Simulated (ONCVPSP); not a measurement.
**Ga: generating and testing an ONCV potential**

Aim: build the potential from the settings below, then test how well it stands in for the atom: other configurations, scattering, ghost states and the plane-wave cutoff that it needs.

Program: ONCVPSP 4.0.1. Reference atom: PBE, scalar-relativistic, spherical and spin-unpolarised. All values are calculated.

## Step 1: The atom and the settings

The settings as typed:

```
element                 : gallium (Ga, Z = 31)
type                    : optimised norm-conserving Vanderbilt (ONCV)
frozen core             : [Ar] 3d10
valence charge          : 3
reference configuration : 4s2 4p1
partial waves           : 4s: rc 2.00 bohr, ncon 5, nbas 8, qcut 2.8 1/bohr, local; 4p: rc 2.30 bohr, ncon 3, nbas 6, qcut 3.6 1/bohr, 2 projectors, debl 3.5 Ha; d scattering state at 0.4 Ha: rc 2.45 bohr, ncon 4, nbas 9, qcut 4.5 1/bohr, 2 projectors, debl 2.4 Ha
local potential         : the s channel
core correction         : polynomial model core, fcfact 0.45
```

An earlier all-electron run gives the scale for the radii.

All-electron outer shells of the reference configuration (PBE, scalar-relativistic, ld1.x):

| shell | level (eV) | outermost node (bohr) | outermost maximum (bohr) |
| --- | --- | --- | --- |
| 3p | -98.86 | 0.24 | 0.56 |
| 3d | -19.15 | – | 0.53 |
| 4s | -8.95 | 0.81 | 1.90 |
| 4p | -2.58 | 0.87 | 2.53 |

## Step 2: The generation run

Contents of Ga.dat:

```
# ATOM AND REFERENCE CONFIGURATION
# atsym  z   nc   nv     iexc    psfile
  Ga 31.00    6    2        4      upf
#
#   n    l    f
    1    0    2.00
    2    0    2.00
    2    1    6.00
    3    0    2.00
    3    1    6.00
    3    2   10.00
    4    0    2.00
    4    1    1.00
#
# PSEUDOPOTENTIAL AND OPTIMIZATION
# lmax
    2
#
#   l,   rc,      ep,       ncon, nbas, qcut
    0    2.00    0.00    5    8    2.80
    1    2.30    0.00    3    6    3.60
    2    2.45    0.40    4    9    4.50
#
# LOCAL POTENTIAL
# lloc, lpopt,  rc(5),   dvloc0
    0    5    2.00    0.00
#
# VANDERBILT-KLEINMAN-BYLANDER PROJECTORs
# l, nproj, debl
    0    0    3.90
    1    2    3.50
    2    2    2.40
#
# MODEL CORE CHARGE
# icmod, fcfact, rcfact
    1    0.45    0.00
#
# LOG DERIVATIVE ANALYSIS
# epsh1, epsh2, depsh
   -2.00    5.00    0.02
#
# OUTPUT GRID
# rlmax, drl
    6.00    0.01
#
# TEST CONFIGURATIONS
# ncnf
    4
# nvcnf
#   n    l    f
    2
    4    0    2.00
    4    1    0.00
#
    2
    4    0    1.00
    4    1    0.00
#
    2
    4    0    2.00
    4    1    0.50
#
    2
    4    0    0.00
    4    1    3.00
#
```

Started as:

```bash
$ oncvpsp.x < Ga.dat > Ga.out
```

The output, Ga.out (without the consistency checks and plot data):

```text
ONCVPSP  (Optimized Norm-Conservinng Vanderbilt PSeudopotential)
scalar-relativistic version 4.0.1

#   n    l    f        energy (Ha)
    1    0    2.00    -3.7594425E+02
    2    0    2.00    -4.6389588E+01
    2    1    6.00    -4.0381495E+01
    3    0    2.00    -5.4435284E+00
    3    1    6.00    -3.6330117E+00
    3    2   10.00    -7.0391502E-01
    4    0    2.00    -3.2885947E-01
    4    1    1.00    -9.4783800E-02

Reference configufation results
  iterations    31
  all-electron total energy (Ha)   -1.94393780D+03

Begin loop to  construct optimized pseudo wave functions
and semi-local pseudopoentials for all angular momenta

Calculating optimized projector #   1

 for l=   0

    Fraction of norm inside rc  0.405160
    Optimizing pswf for qcut=   2.80 a_B^-1,  ecut=   3.92 Ha
    Residual kinetic energy error=  1.52D-02 Ha

    Energy error per electron        Cutoff
         Ha          eV             Ha
         0.01000     0.27211        4.55
         0.00100     0.02721       27.70
         0.00010     0.00272       37.49
         0.00001     0.00027       43.19

   Wellstate for l =  1  n =  7
     eigenvalue =   3.4052
     asymptotic potential =   3.9052
     half-point radius =  4.3654

Calculating optimized projector #   1

 for l=   1

    Fraction of norm inside rc  0.247866
    Optimizing pswf for qcut=   3.60 a_B^-1,  ecut=   6.49 Ha
    Residual kinetic energy error=  5.87D-05 Ha

    Energy error per electron        Cutoff
         Ha          eV             Ha
         0.01000     0.27211        1.34
         0.00100     0.02721        2.35
         0.00010     0.00272        5.81
         0.00001     0.00027       18.96

Calculating optimized projector #   2

 for l=   1

    Fraction of norm inside rc  0.136937
    Optimizing pswf for qcut=   3.60 a_B^-1,  ecut=   6.49 Ha
    Residual kinetic energy error=  2.30D-02 Ha

    Energy error per electron        Cutoff
         Ha          eV             Ha
         0.01000     0.27211        7.47
         0.00100     0.02721       23.88
         0.00010     0.00272       31.64
         0.00001     0.00027       58.20

   Wellstate for l =  2  n =  4
     eigenvalue =   0.4000
     asymptotic potential =   0.9000
     half-point radius =  4.1395

   Wellstate for l =  2  n =  6
     eigenvalue =   2.8000
     asymptotic potential =   3.3000
     half-point radius =  4.1151

Calculating optimized projector #   1

 for l=   2

    Fraction of norm inside rc  0.250037
    Optimizing pswf for qcut=   4.50 a_B^-1,  ecut=  10.12 Ha
    Residual kinetic energy error=  9.28D-05 Ha

    Energy error per electron        Cutoff
         Ha          eV             Ha
         0.01000     0.27211        2.59
         0.00100     0.02721        7.09
         0.00010     0.00272       10.02
         0.00001     0.00027       46.88

Calculating optimized projector #   2

 for l=   2

    Fraction of norm inside rc  0.203724
    Optimizing pswf for qcut=   4.50 a_B^-1,  ecut=  10.12 Ha
    Residual kinetic energy error=  1.81D-02 Ha

    Energy error per electron        Cutoff
         Ha          eV             Ha
         0.01000     0.27211       12.38
         0.00100     0.02721       60.15
         0.00010     0.00272       69.43
         0.00001     0.00027       97.54

Construct Vanderbilt / Kleinmman-Bylander projectors

B matrix Hermiticity error, ll=   1
   1   2    8.2948E-05

  Orthonormal projector coefficients -4.3130E+00  1.4563E+00

B matrix Hermiticity error, ll=   2
   1   2   -1.0058E-04

  Orthonormal projector coefficients -7.4425E+00  9.0143E-01

Model core correction analysis
  based on d2Exc/dn_idn_j

d2excae - all-electron derivatives

   -1.939742D-02   -8.342690D-03
   -9.642326D-03   -4.392758D-03

d2excps - pseudofunction derivatives with no core correction

   -3.133899D-02   -1.195340D-02
   -1.387223D-02   -5.661485D-03

rms 2nd derivative error    6.617022E-03

Polynomial model core charge

d2excps - pseudofunction derivatives with core correction

   -2.006400D-02   -8.528727D-03
   -9.829339D-03   -4.430543D-03

rms 2nd derivative error    3.589362E-04

Pseudoatom total energy   -2.157008

Diagnostic tests using Vanderbilt-Kleinman-Bylander pseudopotentials
  1 or more projectors used as specified by nproj input data

   l    rcore       rmatch      e in        delta e   norm test  slope test

   0   2.0056193   2.0665143  -0.3288595  -0.0000014   0.9999997   1.0000153

   1   2.3014527   2.3713298  -0.0947838   0.0000081   1.0000375   0.9994938
   1   2.3014527   2.3713298   3.4052162   0.0002661   1.0000117   1.0000117

   2   2.4579885   2.5326184   0.4000000   0.0000035   0.9999752   0.9999752
   2   2.4579885   2.5326184   2.8000000   0.0000182   0.9998919   0.9998919

 Testing for bound ghosts
   n   l    E NL Schr. Eq   E Basis Diag.   E Cutoff

   2   1       -0.094776       -0.082412     28.82

 Testing for highly-localized positive-energy ghosts
       l    <radius>/rc     E Basis Diag.   E Cutoff

       2        0.705531        3.276026     72.94  WARNING - GHOST(+)

Test configuration 0

   n   l     f        eae           eps        diff
   1   0  2.0000 -375.94425129
   2   0  2.0000  -46.38958798
   2   1  6.0000  -40.38149478
   3   0  2.0000   -5.44352838
   3   1  6.0000   -3.63301169
   3   2 10.0000   -0.70391502
   4   0  2.0000   -0.32885947   -0.32886087   -1.40D-06
   4   1  1.0000   -0.09478380   -0.09477574    8.06D-06

    Total energies and differences
      AE_ref= -1.94393780D+03  AE_tst= -1.94393780D+03  dif=  0.00D+00
      PS_ref= -2.15700775D+00  PS_tst= -2.15700775D+00  dif=  4.44D-15
      PSP excitation error= -4.44D-15

Test configuration 1

   n   l     f        eae           eps        diff
   1   0  2.0000 -376.25088414
   2   0  2.0000  -46.69347132
   2   1  6.0000  -40.68571976
   3   0  2.0000   -5.74784119
   3   1  6.0000   -3.93746457
   3   2 10.0000   -1.00775638
   4   0  2.0000   -0.60019325   -0.60217949   -1.99D-03

    Total energies and differences
      AE_ref= -1.94393780D+03  AE_tst= -1.94372876D+03  dif=  2.09D-01
      PS_ref= -2.15700775D+00  PS_tst= -1.94754942D+00  dif=  2.09D-01
      PSP excitation error= -4.21D-04

Test configuration 2

   n   l     f        eae           eps        diff
   1   0  2.0000 -376.70002363
   2   0  2.0000  -47.13262576
   2   1  6.0000  -41.12570041
   3   0  2.0000   -6.19075951
   3   1  6.0000   -4.38038008
   3   2 10.0000   -1.44638641
   4   0  1.0000   -0.95804225   -0.96836885   -1.03D-02

    Total energies and differences
      AE_ref= -1.94393780D+03  AE_tst= -1.94295231D+03  dif=  9.85D-01
      PS_ref= -2.15700775D+00  PS_tst= -1.16524402D+00  dif=  9.92D-01
      PSP excitation error= -6.27D-03

Test configuration 3

   n   l     f        eae           eps        diff
   1   0  2.0000 -376.08603799
   2   0  2.0000  -46.53045542
   2   1  6.0000  -40.52248217
   3   0  2.0000   -5.58454472
   3   1  6.0000   -3.77408849
   3   2 10.0000   -0.84483076
   4   0  2.0000   -0.45671221   -0.45730468   -5.92D-04
   4   1  0.5000   -0.20660640   -0.20690085   -2.94D-04

    Total energies and differences
      AE_ref= -1.94393780D+03  AE_tst= -1.94386319D+03  dif=  7.46D-02
      PS_ref= -2.15700775D+00  PS_tst= -2.08233380D+00  dif=  7.47D-02
      PSP excitation error= -6.19D-05

Test configuration 4

   n   l     f        eae           eps        diff
   1   0  2.0000 -376.08068860
   2   0  2.0000  -46.51936368
   2   1  6.0000  -40.51148954
   3   0  2.0000   -5.57917813
   3   1  6.0000   -3.76853753
   3   2 10.0000   -0.83539303
   4   1  3.0000   -0.14769095   -0.14846589   -7.75D-04

    Total energies and differences
      AE_ref= -1.94393780D+03  AE_tst= -1.94344641D+03  dif=  4.91D-01
      PS_ref= -2.15700775D+00  PS_tst= -1.66361535D+00  dif=  4.93D-01
      PSP excitation error= -2.00D-03
```

Run time: 3.8 s. Hardware: 1 thread, shared host.

All-electron and pseudo partial waves u(r) = r·R(r), from the program's wave files:

```
r (bohr)    4p AE   4p PS
   0.123   0.1212  0.0034
   0.245  -0.0160  0.0135
   0.368  -0.1606  0.0303
   0.490  -0.2066  0.0534
   0.613  -0.1739  0.0828
   0.735  -0.0994  0.1171
   0.858  -0.0081  0.1561
   0.980   0.0839  0.1979
   1.103   0.1707  0.2421
   1.225   0.2478  0.2866
   1.348   0.3153  0.3313
   1.470   0.3722  0.3743
   1.593   0.4202  0.4153
   1.715   0.4592  0.4524
   1.838   0.4908  0.4852
   1.960   0.5152  0.5120
   2.083   0.5337  0.5326
   2.205   0.5467  0.5466
   2.328   0.5551  0.5551
   2.450   0.5594  0.5593
   2.573   0.5601  0.5601
   2.695   0.5578  0.5578
   2.818   0.5530  0.5530
   2.940   0.5460  0.5460
   3.063   0.5372  0.5372
   3.185   0.5270  0.5270
```

Densities times 4π (e/bohr³); a dash where the program caps the true core:

```
r (bohr)  pseudo valence  true core  model core
   0.123         0.06596          –       3.836
   0.368          0.1226          –       3.776
   0.613           0.179          –       3.494
   0.858          0.2286          –       2.907
   1.103          0.3216          –       2.098
   1.348          0.4155      1.972       1.273
   1.593          0.4267     0.6967      0.6344
   1.838          0.3696     0.2692      0.2685
   2.083          0.2926     0.1113      0.1113
   2.328          0.2196    0.04821     0.04821
   2.573          0.1599    0.02159     0.02159
   2.818          0.1144   0.009897    0.009897
   3.063         0.08118   0.004621    0.004621
```

## Step 3: Transferability, from the output's test configurations

The tests as a table, with energies relative to 4s2 4p1.

```csv
valence configuration,charge,ΔE all-electron (eV),error AE − PS (meV)
4s2 4p0,+1,5.688,-11
4s1 4p0,+2,26.817,-171
4s2 4p0.5,+0.5,2.030,-1.7
4s0 4p3,0,13.371,-54
```

## Step 4: Logarithmic derivatives

Taken from the files of the generation run. The phase is arctan(r·R′/R) of the radial function R, unwrapped, with energies in Ha. A pole is an energy at which the radial function vanishes at the test radius. The pseudo phase is shifted by a multiple of π to meet the all-electron one at the reference energy. Levels narrower than the energy grid can be missing from the poles. The last column is the largest difference on the grid between −0.5 and +0.5 Ha.

| channel | radius (bohr) | reference (Ha) | poles AE | poles PS | window around the reference with phases within 0.05 rad (Ha) | largest difference near zero (rad) |
| --- | --- | --- | --- | --- | --- | --- |
| s | 2.03 | -0.33 | 1.24 | 1.12, 4.89 | below 1.7 | 0.006 |
| p | 2.33 | -0.09 | 1.19 | 1.17 | the whole range | 0.002 |
| d | 2.49 | 0.40 | -0.68, 1.95 | 1.86, 3.26 | -0.3 to 3.0 | 0.060 |

Phases (rad) along the scan:

```
E (Ha)    d AE     d PS    s AE    s PS
 -1.98   1.324   -1.806   1.122   1.117
 -1.62   1.292   -1.832   1.006   0.999
 -1.26   1.240   -1.868   0.783   0.774
 -0.90   1.101   -1.920   0.289   0.280
 -0.54  -1.893   -2.007  -0.528  -0.530
 -0.18  -2.139   -2.178  -1.058  -1.059
  0.18  -2.614   -2.625  -1.299  -1.303
  0.54  -3.677   -3.682  -1.428  -1.436
  0.90  -4.295   -4.314  -1.511  -1.526
  1.26  -4.521   -4.542  -1.573  -1.599
  1.62  -4.637   -4.657  -1.627  -1.673
  1.98  -4.718   -4.735  -1.681  -1.769
  2.34  -4.792   -4.804  -1.741  -1.952
  2.70  -4.884   -4.886  -1.820  -2.572
  3.06  -5.056   -5.170  -1.946  -3.987
  3.42  -5.665   -8.035  -2.195  -4.405
  3.78  -7.148   -8.252  -2.819  -4.545
  4.14  -7.550   -8.643  -3.753  -4.619
  4.50  -7.679   -9.562  -4.199  -4.669
  4.86  -7.745  -10.300  -4.384  -4.710
```

## Step 5: Plane-wave cutoff and ghosts

From the same output: the cutoffs (Ha) at which the residual kinetic energy of the hardest occupied pseudo-wave falls to 1 and 0.1 mHa per electron are 28 Ha and 37 Ha.

The program's own ghost test: no bound ghost flagged; GHOST(+) flagged for d at 89.1 eV.

Cutoff (Ha) at which the first wave of each channel reaches a given error (Ha per electron):

```
  error     s     p     d
1.0e-02   4.6   1.3   2.6
3.2e-03  12.1   1.7   5.4
1.0e-03  27.7   2.3   7.1
3.2e-04  33.5   4.1   8.5
1.0e-04  37.5   5.8  10.0
3.2e-05  40.8   9.8  28.3
1.0e-05  43.2  19.0  46.9
```

## Step 6: Results

| quantity | value |
| --- | --- |
| cutoffs for 1 and 0.1 mHa per electron, occupied waves | 28 Ha and 37 Ha |
| bound ghosts | none found |
| GHOST(+) flags | d at 89 eV |
| largest test error (AE − PS) | -171 meV, for 4s1 4p0 |
| largest phase difference near zero energy, channels read | 0.060 rad |
| rms error of d²Exc/dn², without and with the model core | 6.62 and 0.36 mHa |

In words: The worst unpolarised test, 4s1 4p0, is off by 171 meV on 26.8 eV; by total energies transferability rates as poor. It counts as of middling hardness, with 28 Ha needed at the looser tolerance. At the looser tolerance the 4s wave is the slowest; 4p needs 2 Ha. It is free of bound ghosts as far as tested. The program also flags highly localised states, GHOST(+) (d).
